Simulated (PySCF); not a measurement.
# Ra(P5)2: forces at shaken geometries

Aim: move all atoms of relaxed Ra(P5)2 at random and read energies and forces. It is a constructed species; whether it can be made isn't addressed.

Computed with PySCF 2.14.0. Level: PBE, Ra CRENBL with ECP78, P def2-SVP; scalar-relativistic core potentials, no spin–orbit coupling.

4 further runs of the same task are left out: 2 for a known fault of the program, 2 that didn't finish.

### Step 1. The system as given

11 atoms, charge 0, spin multiplicity 1.

Bond lengths: Ra1–P2 3.532 Å, Ra1–P3 3.532 Å, Ra1–P4 3.532 Å, Ra1–P5 3.532 Å, Ra1–P6 3.532 Å, Ra1–P7 3.532 Å, Ra1–P8 3.532 Å, Ra1–P9 3.532 Å, Ra1–P10 3.532 Å, Ra1–P11 3.532 Å, P2–P3 2.141 Å, P2–P6 2.141 Å, P3–P4 2.141 Å, P4–P5 2.141 Å, P5–P6 2.141 Å, P7–P8 2.141 Å, P7–P11 2.141 Å, P8–P9 2.141 Å and more. Angles: P2–Ra1–P3 35.3°, P2–Ra1–P4 58.7°, P2–Ra1–P5 58.7°, P2–Ra1–P6 35.3°, P2–Ra1–P7 180.0°, P2–Ra1–P8 144.7°, P2–Ra1–P9 121.3°, P2–Ra1–P10 121.3°, P2–Ra1–P11 144.7°, P3–Ra1–P4 35.3°, P3–Ra1–P5 58.7°, P3–Ra1–P6 58.7°, P3–Ra1–P7 144.7°, P3–Ra1–P8 121.3°, P3–Ra1–P9 121.3°, P3–Ra1–P10 144.7°, P3–Ra1–P11 180.0°, P4–Ra1–P5 35.3° and more.

Geometry (Å):

```
Ra    0.0000    0.0000    0.0000
P     0.0000    1.8214    3.0266
P    -1.7322    0.5628    3.0266
P    -1.0706   -1.4735    3.0266
P     1.0706   -1.4735    3.0266
P     1.7322    0.5628    3.0266
P     0.0000   -1.8214   -3.0266
P    -1.7322   -0.5628   -3.0266
P    -1.0706    1.4735   -3.0266
P     1.0706    1.4735   -3.0266
P     1.7322   -0.5628   -3.0266
```

Formal oxidation states: Ra +2. An earlier session relaxed this geometry at PBE, Ra CRENBL with ECP78, P def2-SVP (singlet, point group D5d).

Its energy there is -3435.273855 Eh.

### Step 2. Atoms moved at random, σ = 0.15 Å

run.py (the lines that set the calculation)

```python
mol = gto.M(atom='''
Ra    -0.01875     0.00183     0.18453
P      0.01915     1.97295     2.94651
P     -1.86373     0.84545     3.11214
P     -1.15576    -1.41248     3.03905
P      0.96167    -1.46548     2.90050
P      2.04900     0.33799     2.93632
P     -0.08251    -1.91592    -3.13840
P     -1.74388    -0.55533    -3.09527
P     -0.85228     1.52604    -3.32391
P      1.13397     1.47286    -2.79020
P      1.55312    -0.80791    -2.77128''',
    basis={'Ra': 'CRENBL', 'P': 'def2-SVP'},
    ecp={'Ra': 'CRENBL'},
    charge=0, spin=0)
mf = dft.RKS(mol, xc='PBE')
mf.grids.atom_grid = (50, 194)
mf = mf.density_fit()  # fitting sets: Ra AutoAux, P def2-universal-JKFIT
mf.conv_tol = 1e-08; mf.max_cycle = 55
mf.kernel(dm0)  # dm0: the density of the relaxed state
```

The run is started by

```console
$ OMP_NUM_THREADS=4 python run.py
```

The program printed:

```text
init E= -3435.01548190409
  HOMO = -0.289638558662522  LUMO = -0.23950981278216  gap/eV = 1.36407
cycle= 1 E= -3435.13235907924  delta_E= -0.117  |g|= 0.426  |ddm|= 2.11
  HOMO = -0.172050301056127  LUMO = -0.140164270389395  gap/eV = 0.86766
cycle= 2 E= -3434.41097297754  delta_E= 0.721  |g|= 1.36  |ddm|= 3.63
  HOMO = -0.1884317638284  LUMO = -0.165568074143547  gap/eV = 0.62215
cycle= 3 E= -3435.12129813249  delta_E= -0.71  |g|= 0.445  |ddm|= 2.76
  HOMO = -0.203637367021848  LUMO = -0.168805966965249  gap/eV = 0.94781
cycle= 4 E= -3435.19869922256  delta_E= -0.0774  |g|= 0.116  |ddm|= 0.99
  HOMO = -0.205136073014257  LUMO = -0.169759155502742  gap/eV = 0.96265
cycle= 5 E= -3435.19766470524  delta_E= 0.00103  |g|= 0.124  |ddm|= 0.408
  HOMO = -0.204413174972895  LUMO = -0.171146416253944  gap/eV = 0.90523
cycle= 6 E= -3435.20270831115  delta_E= -0.00504  |g|= 0.0618  |ddm|= 0.292
  HOMO = -0.205156430817588  LUMO = -0.169603588518381  gap/eV = 0.96744
cycle= 7 E= -3435.20430910084  delta_E= -0.0016  |g|= 0.0133  |ddm|= 0.122
  HOMO = -0.205269848367996  LUMO = -0.170100579484998  gap/eV = 0.95700
cycle= 8 E= -3435.20437653993  delta_E= -6.74e-05  |g|= 0.00533  |ddm|= 0.0339
  HOMO = -0.205061251770329  LUMO = -0.170097007135623  gap/eV = 0.95143
cycle= 9 E= -3435.2043872829  delta_E= -1.07e-05  |g|= 0.00184  |ddm|= 0.0116
  HOMO = -0.205053635790768  LUMO = -0.170097293219363  gap/eV = 0.95121
cycle= 10 E= -3435.20438839628  delta_E= -1.11e-06  |g|= 0.00095  |ddm|= 0.00463
  HOMO = -0.205054422476503  LUMO = -0.170083058944926  gap/eV = 0.95162
cycle= 11 E= -3435.20438874352  delta_E= -3.47e-07  |g|= 0.000283  |ddm|= 0.00233
  HOMO = -0.205059242272643  LUMO = -0.170083577932472  gap/eV = 0.95174
cycle= 12 E= -3435.20438877219  delta_E= -2.87e-08  |g|= 0.000102  |ddm|= 0.000851
  HOMO = -0.205060443890654  LUMO = -0.17008546265079  gap/eV = 0.95172
cycle= 13 E= -3435.20438877551  delta_E= -3.32e-09  |g|= 4.81e-05  |ddm|= 0.000244
  HOMO = -0.205060902687579  LUMO = -0.170082843642661  gap/eV = 0.95180
Extra cycle  E= -3435.20438876397  delta_E= 1.15e-08  |g|= 0.000169  |ddm|= 0.000467
converged SCF energy = -3435.20438876397
```

It took 15 s on 4 threads of Intel Xeon Platinum 8488C (Sapphire Rapids), shared host.

Result: E = -3435.204389 Eh (+1.890 eV from the relaxed state), HOMO -5.58 eV, LUMO -4.63 eV, Mulliken charge on Ra1 +0.88 e, largest force component 2.382 eV/Å. The gap is small, and the closed shell wasn't tested for a lower spin-broken solution.

```tsv
atom	Fx	Fy	Fz (eV/Å)
Ra1	-0.275	0.117	-1.357
P2	0.103	-1.301	0.438
P3	2.375	-0.745	-0.218
P4	-0.449	1.198	0.174
P5	0.228	-0.403	0.615
P6	-2.125	1.080	-0.046
P7	-1.658	-0.337	0.362
P8	0.074	0.995	-0.728
P9	-1.544	-0.881	0.646
P10	0.889	-1.522	-0.183
P11	2.382	1.798	0.296
```

### Step 3. Atoms moved at random, σ = 0.03 Å

run.py (the lines that set the calculation)

```python
mol = gto.M(atom='''
Ra     0.00491     0.03743     0.05060
P     -0.01102     1.83202     3.05054
P     -1.68804     0.60256     3.02094
P     -1.05839    -1.47322     3.02983
P      1.07576    -1.49555     3.02115
P      1.72124     0.54281     2.99753
P      0.01877    -1.82078    -3.06142
P     -1.76743    -0.60501    -3.03556
P     -1.09893     1.44294    -3.01791
P      1.04338     1.47735    -3.02404
P      1.75975    -0.54055    -3.03165''',
    basis={'Ra': 'CRENBL', 'P': 'def2-SVP'},
    ecp={'Ra': 'CRENBL'},
    charge=0, spin=0)
mf = dft.RKS(mol, xc='PBE')
mf.grids.atom_grid = (50, 194)
mf = mf.density_fit()  # fitting sets: Ra AutoAux, P def2-universal-JKFIT
mf.conv_tol = 1e-08; mf.max_cycle = 55
mf.kernel(dm0)  # dm0: the density of the relaxed state
```

The run is started by

```console
$ OMP_NUM_THREADS=4 python run.py
```

The program printed:

```text
init E= -3435.26613184659
  HOMO = -0.231786896899983  LUMO = -0.148881867847096  gap/eV = 2.25596
cycle= 1 E= -3435.27018429109  delta_E= -0.00405  |g|= 0.0492  |ddm|= 0.302
  HOMO = -0.222349705529443  LUMO = -0.147308847883566  gap/eV = 2.04197
cycle= 2 E= -3435.26468447174  delta_E= 0.0055  |g|= 0.127  |ddm|= 0.315
  HOMO = -0.225558140913594  LUMO = -0.148102688229485  gap/eV = 2.10767
cycle= 3 E= -3435.27083239151  delta_E= -0.00615  |g|= 0.0297  |ddm|= 0.246
  HOMO = -0.226319150273861  LUMO = -0.14751927953064  gap/eV = 2.14425
cycle= 4 E= -3435.27115654415  delta_E= -0.000324  |g|= 0.0104  |ddm|= 0.0693
  HOMO = -0.226641519061416  LUMO = -0.147493752612232  gap/eV = 2.15372
cycle= 5 E= -3435.27119791422  delta_E= -4.14e-05  |g|= 0.00217  |ddm|= 0.0201
  HOMO = -0.226668884977423  LUMO = -0.14751700982681  gap/eV = 2.15383
cycle= 6 E= -3435.27119873325  delta_E= -8.19e-07  |g|= 0.00166  |ddm|= 0.00633
  HOMO = -0.226684195003037  LUMO = -0.147491749127416  gap/eV = 2.15494
cycle= 7 E= -3435.27119988278  delta_E= -1.15e-06  |g|= 0.000343  |ddm|= 0.00346
  HOMO = -0.226696963433309  LUMO = -0.147495874792462  gap/eV = 2.15517
cycle= 8 E= -3435.2711999261  delta_E= -4.33e-08  |g|= 0.000113  |ddm|= 0.000828
  HOMO = -0.226697091202831  LUMO = -0.147496037491772  gap/eV = 2.15517
cycle= 9 E= -3435.27119993031  delta_E= -4.21e-09  |g|= 4.78e-05  |ddm|= 0.00026
  HOMO = -0.226692941223616  LUMO = -0.147495787089047  gap/eV = 2.15506
Extra cycle  E= -3435.27119992038  delta_E= 9.93e-09  |g|= 0.000162  |ddm|= 0.000368
converged SCF energy = -3435.27119992038
```

Wall time 12 s (4 threads of Intel Xeon Platinum 8488C (Sapphire Rapids), shared host).

Read off: E = -3435.271200 Eh (+0.072 eV from the relaxed state), HOMO -6.17 eV, LUMO -4.01 eV, Mulliken charge on Ra1 +0.88 e, largest force component 0.802 eV/Å. 

```tsv
atom	Fx	Fy	Fz (eV/Å)
Ra1	-0.014	-0.055	-0.464
P2	0.802	0.236	-0.035
P3	-0.770	-0.737	0.117
P4	-0.188	0.192	0.009
P5	-0.049	0.170	0.005
P6	0.210	0.147	0.139
P7	-0.004	0.114	0.098
P8	0.528	0.092	0.048
P9	-0.046	-0.073	0.018
P10	-0.059	0.014	0.045
P11	-0.410	-0.100	0.019
```

### Step 4. Atoms moved at random, σ = 0.1 Å

run.py (the lines that set the calculation)

```python
mol = gto.M(atom='''
Ra     0.04991    -0.12366     0.01968
P      0.02360     1.72503     2.93373
P     -1.72995     0.51957     3.03450
P     -1.07787    -1.45056     3.04719
P      1.05362    -1.28952     3.12246
P      1.73036     0.42791     3.07869
P      0.05069    -1.72806    -3.00826
P     -1.69311    -0.54051    -2.92429
P     -1.21548     1.47003    -3.15585
P      1.06834     1.46164    -3.20856
P      1.73988    -0.47188    -2.93930''',
    basis={'Ra': 'CRENBL', 'P': 'def2-SVP'},
    ecp={'Ra': 'CRENBL'},
    charge=0, spin=0)
mf = dft.RKS(mol, xc='PBE')
mf.grids.atom_grid = (50, 194)
mf = mf.density_fit()  # fitting sets: Ra AutoAux, P def2-universal-JKFIT
mf.conv_tol = 1e-08; mf.max_cycle = 55
mf.kernel(dm0)  # dm0: the density of the relaxed state
```

The run is started by

```console
$ OMP_NUM_THREADS=4 python run.py
```

The program printed:

```text
init E= -3435.32312285821
  HOMO = -0.22784985542509  LUMO = -0.155895676018945  gap/eV = 1.95797
cycle= 1 E= -3435.21546264406  delta_E= 0.108  |g|= 0.148  |ddm|= 1.22
  HOMO = -0.210504100086304  LUMO = -0.143702840501438  gap/eV = 1.81775
cycle= 2 E= -3435.15582300418  delta_E= 0.0596  |g|= 0.411  |ddm|= 0.962
  HOMO = -0.216961913502066  LUMO = -0.14584358501106  gap/eV = 1.93523
cycle= 3 E= -3435.21926674894  delta_E= -0.0634  |g|= 0.114  |ddm|= 0.829
  HOMO = -0.218003065468672  LUMO = -0.145820227012449  gap/eV = 1.96420
cycle= 4 E= -3435.22418002362  delta_E= -0.00491  |g|= 0.0304  |ddm|= 0.253
  HOMO = -0.217861214233608  LUMO = -0.145789467355545  gap/eV = 1.96117
cycle= 5 E= -3435.22450463866  delta_E= -0.000325  |g|= 0.0096  |ddm|= 0.0804
  HOMO = -0.218054297289052  LUMO = -0.146078092737416  gap/eV = 1.95857
cycle= 6 E= -3435.22453013419  delta_E= -2.55e-05  |g|= 0.00563  |ddm|= 0.0272
  HOMO = -0.218213642937581  LUMO = -0.146006991399011  gap/eV = 1.96484
cycle= 7 E= -3435.22454184485  delta_E= -1.17e-05  |g|= 0.00189  |ddm|= 0.0136
  HOMO = -0.218129365487372  LUMO = -0.146005882383252  gap/eV = 1.96258
cycle= 8 E= -3435.22454303384  delta_E= -1.19e-06  |g|= 0.000793  |ddm|= 0.00481
  HOMO = -0.218112122331859  LUMO = -0.146005954083161  gap/eV = 1.96211
cycle= 9 E= -3435.22454324559  delta_E= -2.12e-07  |g|= 0.000338  |ddm|= 0.00182
  HOMO = -0.218109032307395  LUMO = -0.145999207646305  gap/eV = 1.96221
cycle= 10 E= -3435.22454328921  delta_E= -4.36e-08  |g|= 0.000118  |ddm|= 0.000772
  HOMO = -0.218113023153727  LUMO = -0.146000184223703  gap/eV = 1.96229
cycle= 11 E= -3435.2245432942  delta_E= -5e-09  |g|= 3.93e-05  |ddm|= 0.000273
  HOMO = -0.218112935068845  LUMO = -0.146000308548426  gap/eV = 1.96228
Extra cycle  E= -3435.22454328843  delta_E= 5.77e-09  |g|= 0.000124  |ddm|= 0.0003
converged SCF energy = -3435.22454328843
```

Run time: 14 s. Hardware: 4 threads of Intel Xeon Platinum 8488C (Sapphire Rapids), shared host.

Result: E = -3435.224543 Eh (+1.342 eV from the relaxed state), HOMO -5.94 eV, LUMO -3.97 eV, Mulliken charge on Ra1 +0.88 e, largest force component 7.941 eV/Å. 

```tsv
atom	Fx	Fy	Fz (eV/Å)
Ra1	-0.061	0.148	-0.073
P2	-0.342	1.162	0.164
P3	-0.111	0.906	-0.229
P4	-0.120	-0.982	0.156
P5	-1.884	-7.941	0.243
P6	2.482	6.879	-0.257
P7	-0.175	-1.069	0.360
P8	-0.717	-0.525	-0.257
P9	1.549	0.502	0.091
P10	-1.206	1.318	0.193
P11	0.585	-0.398	-0.390
```

### Step 5. Results

| σ (Å) | energy rise (eV) | harmonic estimate −½ F·u (eV) | largest force component (eV/Å) |
| --- | --- | --- | --- |
| 0.15 | 1.890 | 1.545 | 2.38 |
| 0.03 | 0.072 | 0.073 | 0.80 |
| 0.1 | 1.342 | 1.545 | 7.94 |

Every displacement raises the energy. For a harmonic well the rise equals −½ F·u; the two differ by at most 18 % here (a move with σ = 0.15 Å), from anharmonicity, the grid and the small forces left at the relaxed point. These are double-zeta-type bases without diffuse functions. Spin–orbit coupling is left out.
